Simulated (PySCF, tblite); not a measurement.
# C4H12GaNSi2: geometry, infrared bands and NMR shifts

Aim: predict the infrared bands and NMR shifts of C4H12GaNSi2 (`CC#C[SiH2][C@@H]([GaH2])N[SiH3]`).

Computed with tblite 0.8.0 and PySCF 2.14.0, with density-fitted response routines of our own, on a single molecule in the gas phase. Atoms count from 0, in the outputs and in this text.

### 1 The molecule as given

20 atoms, charge 0, multiplicity 1; geometry from: force field or distance geometry start.

Bonds of the start (Å): C0–C1 1.48, C1–C2 1.19, C2–Si3 1.85, Si3–C4 1.87, C4–Ga5 2.17, C4–N6 1.42, N6–Si7 1.77, C0–H8 1.10, C0–H9 1.11, C0–H10 1.10, Si3–H11 1.46, Si3–H12 1.45, C4–H13 1.10, Ga5–H14 1.42, Ga5–H15 1.66, N6–H16 1.04, Si7–H17 1.48, Si7–H18 1.48, Si7–H19 1.45.

### 2 Geometry optimisation with GFN2-xTB

What the job is given:

```
{"job": {"kind": "relax", "xc": "GFN2-xTB", "basis": "xTB"}, "charge": 0, "multiplicity": 1}
C      4.445700     0.384700    -0.328200
C      2.988300     0.216500    -0.547200
C      1.819000     0.043600    -0.703500
Si     0.011200    -0.227500    -0.977600
C     -0.729000    -0.478900     0.723500
Ga    -1.702800     1.438300     1.025900
N     -1.887000    -1.308900     0.746300
Si    -3.250700    -0.721000    -0.225900
H      5.021700    -0.285700    -0.989600
H      4.771000     1.415500    -0.577900
H      4.606600     0.175700     0.743100
H     -0.620800     0.942900    -1.588200
H     -0.138900    -1.390300    -1.825400
H      0.008300    -0.680800     1.512000
H     -1.021300     2.258400     1.968800
H     -1.533000     2.316200    -0.367400
H     -1.710800    -2.328600     0.629200
H     -4.122100     0.055500     0.687600
H     -4.090700    -1.873700    -0.632900
H     -2.869900     0.058700    -1.384200
```

On the command line:

```bash
OMP_NUM_THREADS=1 python probes_run.py task.json out
```

This one command runs all jobs of the session in turn.

What it wrote:

```text
step      E/eV     max force
  0    -602.11615    2.939
  1    -602.36926    4.690
  2    -602.61920    1.719
  3    -602.73881    1.398
  4    -602.88488    1.288
  5    -603.01769    1.378
  6    -603.15101    0.943
  7    -603.21072    0.503
  8    -603.23236    0.318
  9    -603.24417    0.428
 10    -603.26245    0.423
 11    -603.28112    0.389
 12    -603.29439    0.270
 13    -603.30347    0.194
 14    -603.31402    0.241
 15    -603.32804    0.307
 16    -603.34362    0.297
 17    -603.35588    0.214
 18    -603.36361    0.154
 19    -603.36871    0.147
 20    -603.37357    0.166
 21    -603.37830    0.173
 22    -603.38253    0.169
 23    -603.38716    0.171
 24    -603.39261    0.227
 25    -603.39803    0.189
 26    -603.40275    0.167
 27    -603.40675    0.136
 28    -603.41033    0.151
 29    -603.41379    0.168
 30    -603.41696    0.166
 31    -603.41990    0.144
 32    -603.42285    0.160
 33    -603.42567    0.151
 34    -603.42829    0.121
 35    -603.43083    0.140
 36    -603.43334    0.122
 37    -603.43565    0.102
 38    -603.43746    0.098
 39    -603.43894    0.118
 40    -603.44034    0.111
 41    -603.44166    0.098
 42    -603.44281    0.090
 43    -603.44378    0.064
 44    -603.44465    0.067
 45    -603.44560    0.073
 46    -603.44661    0.095
 47    -603.44751    0.083
 48    -603.44829    0.059
 49    -603.44905    0.058
 50    -603.44982    0.075
 51    -603.45059    0.084
 52    -603.45132    0.077
 53    -603.45202    0.075
 54    -603.45277    0.083
 55    -603.45366    0.077
 56    -603.45472    0.082
 57    -603.45594    0.104
 58    -603.45716    0.091
 59    -603.45809    0.062
 60    -603.45870    0.046
 61    -603.45915    0.047
 62    -603.45959    0.051
 63    -603.46006    0.058
 64    -603.46052    0.047
 65    -603.46095    0.050
 66    -603.46139    0.046
 67    -603.46192    0.064
 68    -603.46238    0.065
 69    -603.46271    0.044
 70    -603.46299    0.041
 71    -603.46329    0.040
 72    -603.46363    0.052
 73    -603.46394    0.044
 74    -603.46419    0.047
 75    -603.46441    0.040
 76    -603.46466    0.041
 77    -603.46493    0.047
 78    -603.46518    0.037
 79    -603.46540    0.034
 80    -603.46566    0.036
 81    -603.46602    0.055
 82    -603.46644    0.055
 83    -603.46675    0.034
 84    -603.46692    0.029
 85    -603.46707    0.035
 86    -603.46731    0.046
 87    -603.46768    0.060
 88    -603.46806    0.051
 89    -603.46830    0.027
 90    -603.46845    0.024
 91    -603.46860    0.034
 92    -603.46886    0.054
 93    -603.46919    0.053
 94    -603.46946    0.041
 95    -603.46963    0.030
 96    -603.46977    0.037
 97    -603.47003    0.065
 98    -603.47050    0.088
 99    -603.47113    0.090
100    -603.47166    0.059
101    -603.47195    0.038
102    -603.47213    0.030
103    -603.47230    0.033
104    -603.47256    0.087
105    -603.47275    0.141
106    -603.47306    0.063
107    -603.47366    0.099
108    -603.47404    0.109
109    -603.47474    0.080
110    -603.47537    0.074
111    -603.47627    0.075
112    -603.47745    0.142
113    -603.47886    0.118
114    -603.48037    0.181
115    -603.48194    0.090
116    -603.48372    0.124
117    -603.48484    0.135
118    -603.48570    0.060
119    -603.48618    0.070
120    -603.48674    0.072
121    -603.48773    0.082
122    -603.48921    0.124
123    -603.49109    0.192
124    -603.49375    0.215
125    -603.49580    0.208
126    -603.49749    0.128
127    -603.49876    0.117
128    -603.50057    0.216
129    -603.50187    0.093
130    -603.50345    0.074
131    -603.50523    0.110
132    -603.50539    0.153
133    -603.50667    0.093
134    -603.50752    0.130
135    -603.50914    0.120
136    -603.51224    0.188
137    -603.51407    0.088
138    -603.51518    0.062
139    -603.51616    0.121
140    -603.51717    0.098
141    -603.51947    0.128
142    -603.52143    0.124
143    -603.52294    0.153
144    -603.52419    0.171
145    -603.52740    0.218
146    -603.53240    0.156
147    -603.53862    0.213
148    -603.54216    0.174
149    -603.54510    0.313
150    -603.54827    0.161
151    -603.55057    0.142
152    -603.55371    0.136
153    -603.55634    0.117
154    -603.55895    0.113
155    -603.56093    0.133
156    -603.56319    0.103
157    -603.56448    0.094
158    -603.56556    0.079
159    -603.56674    0.087
160    -603.56811    0.086
161    -603.56958    0.089
162    -603.57100    0.081
163    -603.57253    0.076
164    -603.57407    0.098
165    -603.57546    0.077
166    -603.57650    0.088
167    -603.57719    0.071
168    -603.57776    0.068
169    -603.57843    0.063
170    -603.57920    0.068
171    -603.57998    0.063
172    -603.58065    0.075
173    -603.58123    0.066
174    -603.58180    0.060
175    -603.58236    0.064
176    -603.58291    0.058
177    -603.58352    0.089
178    -603.58438    0.112
179    -603.58560    0.126
180    -603.58703    0.113
181    -603.58820    0.076
182    -603.58905    0.060
183    -603.58988    0.081
184    -603.59111    0.114
185    -603.59272    0.124
186    -603.59454    0.094
187    -603.59630    0.091
188    -603.59822    0.112
189    -603.59989    0.137
190    -603.60155    0.101
191    -603.60259    0.124
192    -603.60341    0.118
193    -603.60406    0.111
194    -603.60468    0.080
195    -603.60512    0.068
196    -603.60554    0.047
197    -603.60606    0.051
198    -603.60666    0.072
199    -603.60723    0.055
200    -603.60766    0.042
201    -603.60805    0.043
202    -603.60845    0.045
203    -603.60880    0.037
204    -603.60900    0.033
205    -603.60912    0.030
206    -603.60922    0.027
207    -603.60934    0.024
208    -603.60943    0.038
209    -603.60949    0.032
210    -603.60953    0.033
211    -603.60957    0.020
212    -603.60960    0.012
213    -603.60963    0.012
214    -603.60966    0.012
215    -603.60970    0.013
216    -603.60975    0.014
217    -603.60979    0.015
218    -603.60983    0.013
219    -603.60987    0.023
220    -603.60994    0.019
221    -603.61003    0.030
222    -603.61012    0.026
223    -603.61018    0.022
224    -603.61023    0.013
225    -603.61028    0.018
226    -603.61036    0.027
227    -603.61043    0.027
228    -603.61049    0.020
229    -603.61052    0.011
230    -603.61054    0.016
231    -603.61057    0.018
232    -603.61060    0.013
233    -603.61062    0.009
```

The steps of the relaxation: (not every step is listed)

```tsv
step	energy from step 0 (eV)	largest force (eV/Å)
0	0.0000	2.9392
1	-0.2531	4.6901
2	-0.5031	1.7195
3	-0.6227	1.3979
4	-0.7687	1.2879
5	-0.9015	1.3777
6	-1.0349	0.9427
7	-1.0946	0.5031
8	-1.1162	0.3176
30	-1.3008	0.1664
52	-1.3352	0.0768
74	-1.3480	0.0470
96	-1.3536	0.0369
118	-1.3696	0.0603
140	-1.4010	0.0978
162	-1.4549	0.0811
184	-1.4750	0.1143
206	-1.4931	0.0266
228	-1.4943	0.0197
229	-1.4944	0.0106
230	-1.4944	0.0163
231	-1.4944	0.0181
232	-1.4945	0.0131
233	-1.4945	0.0095
```

Distances of close pairs at the start and the end, largest changes first:

```tsv
bond	before (Å)	after (Å)	change (Å)
Ga5–H14	1.423	1.580	+0.156
C4–Ga5	2.171	2.051	-0.120
Ga5–H15	1.656	1.567	-0.088
N6–Si7	1.775	1.707	-0.068
Si3–C4	1.872	1.925	+0.053
C0–C1	1.483	1.449	-0.034
Si7–H19	1.447	1.480	+0.033
N6–H16	1.041	1.011	-0.031
```

The final coordinates are the input of the step that follows.

### 3 Harmonic vibrations with GFN2-xTB

What the job is given:

```
{"job": {"kind": "ir", "xc": "GFN2-xTB", "basis": "xTB"}, "charge": 0, "multiplicity": 1}
C      3.477523     1.311497     0.081332
C      2.441990     0.436846    -0.430619
C      1.679139    -0.340726    -0.967320
Si     0.182776    -1.366147    -1.399393
C     -0.732761    -1.112349     0.274928
Ga    -0.022934     0.762269     0.709398
N     -2.174172    -1.263042     0.256342
Si    -3.213876     0.074502     0.043553
H      4.458234     0.978494    -0.258859
H      3.302340     2.330573    -0.266508
H      3.452519     1.305874     1.172487
H     -0.514535    -0.766072    -2.541966
H      0.602104    -2.744006    -1.692652
H     -0.306784    -1.851807     0.978528
H      0.683718     1.147358     2.068598
H     -0.348508     2.001004    -0.194126
H     -2.482531    -2.189397    -0.005093
H     -2.829428     1.035085     1.109331
H     -4.547871    -0.500122     0.214085
H     -3.112091     0.760845    -1.263566
```

What it wrote:

```text
mode    cm-1     km/mol
  1     -69.5      0.19
  2      29.2      1.04
  3      49.5      0.06
  4      71.3      0.30
  5     106.8      6.73
  6     116.9      3.21
  7     133.1      8.24
  8     174.8      6.94
  9     222.7     20.50
 10     247.3      0.40
 11     277.9     13.62
 12     296.2      1.71
 13     328.6     38.15
 14     354.1      5.95
 15     386.3     10.46
 16     406.9     71.16
 17     438.2     66.13
 18     498.5    146.95
 19     507.3     86.53
 20     541.3     13.37
 21     559.0     64.11
 22     569.2     94.98
 23     605.1    114.43
 24     664.7    367.33
 25     691.3     55.27
 26     718.2    528.09
 27     741.9    127.21
 28     764.2    240.03
 29     789.2    256.98
 30     819.1    123.81
 31     853.5    278.68
 32     975.5     11.46
 33    1009.1      5.01
 34    1012.4      3.95
 35    1069.9      0.75
 36    1140.0     65.73
 37    1196.3     26.10
 38    1322.8     66.63
 39    1375.1     10.04
 40    1433.9     12.54
 41    1438.1      7.93
 42    1546.2    406.90
 43    1613.7    549.53
 44    2028.7    329.41
 45    2100.1    226.41
 46    2203.3    388.60
 47    2226.0    293.56
 48    2250.4    164.19
 49    2260.7    352.85
 50    2760.3     90.21
 51    2985.4      8.32
 52    2994.6      7.73
 53    3003.2     16.77
 54    3394.4     14.70
```

The strongest bands and the atoms that carry them (share of the mass-weighted mode):

```tsv
cm⁻¹	km/mol	atoms
665	367.3	H12 35 %, H11 27 %, Si3 16 %
718	528.1	H14 43 %, H15 40 %
1546	406.9	H14 91 %
1614	549.5	H15 91 %
2029	329.4	H17 94 %
2203	388.6	H12 95 %
2226	293.6	H11 95 %
2261	352.9	H18 96 %
```

### 4 Nuclear shieldings: PBE0/pcSseg-1

The job, as its differences from that of step 3:

```diff
@@ -1,2 +1,2 @@
-{"job": {"kind": "ir", "xc": "GFN2-xTB", "basis": "xTB"}, "charge": 0, "multiplicity": 1}
+{"job": {"kind": "nmr", "xc": "PBE0", "basis": "pcSseg-1"}, "charge": 0, "multiplicity": 1}
 C      3.477523     1.311497     0.081332
```

Method: GIAO PBE0/pcSseg-1 NMR shielding, non-relativistic, gas phase.

What it wrote:

```text
coarse grid: 75744 points
cycle   1  E = -2717.0454381547  dE =  1.020e-01  |g| = 1.038e+00  |ddm| = 4.343e+00
cycle   2  E = -2716.9612477325  dE =  8.419e-02  |g| = 1.240e+00  |ddm| = 1.525e+00
cycle   3  E = -2717.1486988707  dE = -1.875e-01  |g| = 1.791e-01  |ddm| = 1.029e+00
cycle   4  E = -2717.1545420540  dE = -5.843e-03  |g| = 9.905e-02  |ddm| = 2.484e-01
cycle   5  E = -2717.1566512045  dE = -2.109e-03  |g| = 2.639e-02  |ddm| = 8.620e-02
cycle   6  E = -2717.1568109911  dE = -1.598e-04  |g| = 6.968e-03  |ddm| = 2.920e-02
cycle   7  E = -2717.1568215392  dE = -1.055e-05  |g| = 1.407e-03  |ddm| = 8.448e-03
cycle   8  E = -2717.1568220552  dE = -5.160e-07  |g| = 3.129e-04  |ddm| = 2.222e-03
final grid: 157432 points
cycle   9  E = -2717.1567943271  dE = -9.186e-08  |g| = 3.943e-04  |ddm| = 3.117e-03
cycle  10  E = -2717.1567942975  dE =  2.953e-08  |g| = 5.288e-04  |ddm| = 1.082e-03
cycle  11  E = -2717.1567943660  dE = -6.844e-08  |g| = 8.115e-05  |ddm| = 6.307e-04
cycle  12  E = -2717.1567943676  dE = -1.594e-09  |g| = 2.208e-05  |ddm| = 9.194e-05
cycle  13  E = -2717.1567943677  dE = -9.732e-11  |g| = 1.003e-05  |ddm| = 2.417e-05
converged SCF energy = -2717.1567943677

GIAO shielding tensors (ppm)
atom      isotropic    diamagn.    paramagn.     s11        s22        s33       span
  0 C      180.137     248.909     -68.772    171.338    171.764    197.310     25.972
  1 C       68.705     273.517    -204.812    -30.358    -19.989    256.461    286.819
  2 C       98.096     264.897    -166.801      3.313     21.341    269.633    266.320
  3 Si     423.634     882.220    -458.585    385.670    427.859    457.374     71.704
  4 C      149.580     256.231    -106.650    117.965    134.109    196.668     78.703
  5 Ga    1375.341    2644.113   -1268.772   1328.573   1342.959   1454.492    125.920
  6 N      249.018     319.969     -70.951    204.443    242.720    299.889     95.446
  7 Si     400.919     879.971    -479.052    346.679    389.304    466.774    120.096
  8 H       29.450      24.600       4.850     24.087     27.073     37.189     13.102
  9 H       29.658      28.359       1.298     24.617     28.039     36.317     11.700
 10 H       29.612      29.922      -0.310     24.277     29.075     35.485     11.207
 11 H       27.018      30.596      -3.577     24.768     24.963     31.325      6.557
 12 H       27.223      29.662      -2.439     23.561     24.785     33.323      9.763
 13 H       27.953      33.846      -5.892     23.203     28.164     32.493      9.290
 14 H       25.882      32.618      -6.736     19.499     22.635     35.512     16.013
 15 H       25.631      32.967      -7.336     20.021     22.648     34.224     14.202
 16 H       31.655      31.458       0.197     21.390     30.627     42.948     21.558
 17 H       27.111      30.385      -3.274     23.857     26.437     31.037      7.180
 18 H       27.055      28.421      -1.366     23.461     24.808     32.897      9.437
 19 H       26.461      29.984      -3.523     23.096     24.719     31.568      8.472
```

It took 1.8 min on 1 thread of Arm Neoverse N1, shared host; peak memory 1 GiB.

Shifts follow as δ = σ(reference) − σ, with reference shieldings (ppm) from runs at the same level and on the same kind of geometry: ¹H TMS 31.72, ¹³C TMS 186.9, ²⁹Si TMS 349.2, ¹⁵N NH3 267.7. The references are single molecules in the gas phase, so shifts against H2O, NH3, PH3, H3PO4 or CFCl3 are not on the usual liquid scales and can be off by tens of ppm. Atoms listed in one row are averaged.

```tsv
atoms	environment	σ (ppm)	δ (ppm)
C1	alkyne carbon	68.7	118.2
C2	alkyne carbon	98.1	88.8
C4	sp3 CH bonded to Ga and N and Si	149.6	37.3
C0	propargylic methyl carbon	180.1	6.8
H14, H15	hydrogen on a Ga bonded to C	25.76	5.96
H17, H18, H19	hydrogen on a silicon bonded to N	26.88	4.84
H11	hydrogen on a silicon bonded to 2 C	27.02	4.70
H12	hydrogen on a silicon bonded to 2 C	27.22	4.49
H13	hydrogen on an sp3 CH bonded to Ga and N and Si	27.95	3.76
H8, H9, H10	hydrogen on a propargylic methyl carbon	29.57	2.14
H16	hydrogen on a nitrogen bonded to C, Si	31.65	0.06
Si7	silicon bonded to N, 3 H	400.9	-51.8
Si3	silicon bonded to 2 C, 2 H	423.6	-74.5
Ga5	Ga bonded to C, 2 H	1375	–
N6	nitrogen bonded to C, Si, H	249.0	18.7
```

The run also stored atomic charges by several schemes (e):

```tsv
atoms	Mulliken	IAO	Hirshfeld	ESP fit
C0	-0.16	-0.43	-0.09	-0.50
C1	-0.19	0.02	0.01	0.24
C2	-0.39	-0.35	-0.15	-0.45
Si3	0.72	0.75	0.33	0.57
C4	-0.57	-0.51	-0.17	-0.27
Ga5	0.32	0.41	0.32	0.45
N6	-0.63	-0.66	-0.25	-0.60
Si7	0.62	0.75	0.33	0.39
```

Mayer bond orders: C0–C1 1.17, C1–C2 2.46, C2–Si3 0.88, Si3–C4 0.88, C4–Ga5 0.78, C4–N6 0.91, N6–Si7 1.02.

### 5 Results

| quantity | value |
| --- | --- |
| strongest single infrared mode (GFN2-xTB) | 1614 cm⁻¹, 550 km/mol |
| zero-point energy (GFN2-xTB) | 80.5 kcal/mol |
| ¹³C shifts against TMS (PBE0/pcSseg-1) | 118.2, 88.8, 37.3, 6.8 ppm |
| ¹H shifts against TMS (PBE0/pcSseg-1, means over atoms taken as alike) | 5.96, 4.84, 4.70, 4.49, 3.76, 2.14, 0.06 ppm |
| ²⁹Si shifts against TMS (PBE0/pcSseg-1) | -51.8, -74.5 ppm |
| ¹⁵N shifts against NH3 (PBE0/pcSseg-1) | 18.7 ppm |
| shieldings of Ga (PBE0/pcSseg-1) | Ga5 1375.3 ppm |

In words: Over 233 steps the energy fell by 1.494 eV; of the close pairs, Ga5–H14 changed most, 1.423 to 1.580 Å. The lowest mode is imaginary (70i cm⁻¹), so the xTB geometry is not a minimum. The strongest single mode, at 1614 cm⁻¹, moves mainly H15. GFN2-xTB is a fitted tight-binding method: band positions and strengths are rough. Its intensities can rank the bands wrongly. At PBE0/pcSseg-1: The largest span, 287 ppm, is at C1, where the paramagnetic term is -205 ppm. Spin-orbit coupling is left out, which matters for shieldings and couplings at and beside the heavy atoms.
